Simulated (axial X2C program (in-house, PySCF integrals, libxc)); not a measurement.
# CaCl⁺: properties at the nuclei

Wanted for CaCl⁺: properties at the nuclei, at the two-component level.

Program: an in-house X2C program for linear molecules on PySCF integrals. Level of theory: two-component X2C with atomic mean-field terms, Ca dyall-cv3z, Cl dyall-av3z. These are calculated values, not measurements.

## (1) Input

Contents of task.json:

```json
{
 "zs": [
  20,
  17
 ],
 "q": 1,
 "bas": [
  "dyall-cv3z",
  "dyall-av3z"
 ],
 "r0": 2.7,
 "levels": [
  "PBE0",
  "HF",
  "PBE",
  "r2SCAN",
  "PBE50"
 ],
 "nst": 3
}
```

Keys: zs atomic numbers; q charge; bas basis sets; r0 starting distance in Å; levels methods (HF also brings MP2); nst determinants followed.

Command:

```bash
python soeom.py task.json out
```

Nuclei are Gaussian, cores are contracted, and the Gaunt term is on.

## (2) Expectation values, lowest determinant

R = 2.316 Å. State: Ω = 0 (closed shell).

Output of the PBE0 run:

```text
two-component X2C + atomic mean field  PBE0
basis functions 167  fitting functions 650  grid points 5081
iter        total energy     max residual
   1      -1141.451698328     1.97e-05
   2      -1141.451698329     1.06e-05
   3      -1141.451698331     1.61e-06
converged
one-electron -1716.88238547  Coulomb 562.29258479  exact exchange -15.77888821  xc functional -48.55637886  nuclear repulsion 77.68577362  atomic mean-field constant -0.21240419
```

The highest occupied spinor is 86% Cl p, 8% Ca d, 3% Ca f.

```csv
level,qzz Ca (a.u.),qzz Cl (a.u.)
PBE0,-0.61,0.20
HF,-0.66,0.01
PBE,-0.61,0.20
r2SCAN,-0.62,0.12
PBE50,-0.62,0.18
```

qzz is the electric field gradient, eQq0 = 234.96 MHz × Q/barn × qzz. The operators were transformed with the bare-nucleus X2C matrices.

## (3) Outcome

| quantity | value |
| --- | --- |
| lowest state | Ω = 0 (closed shell) |
| qzz Ca (a.u.), PBE0 | -0.61 |
| qzz Cl (a.u.), PBE0 | 0.20 |

The expectation values come from single determinants. qzz is the electric field gradient, eQq0 = 234.96 MHz × Q/barn × qzz. The operators were transformed with the bare-nucleus X2C matrices.

The calculation behind this (2 atoms in its input) took 2.6 s on one thread of Arm Neoverse N1. The host was shared, so the time is rough.
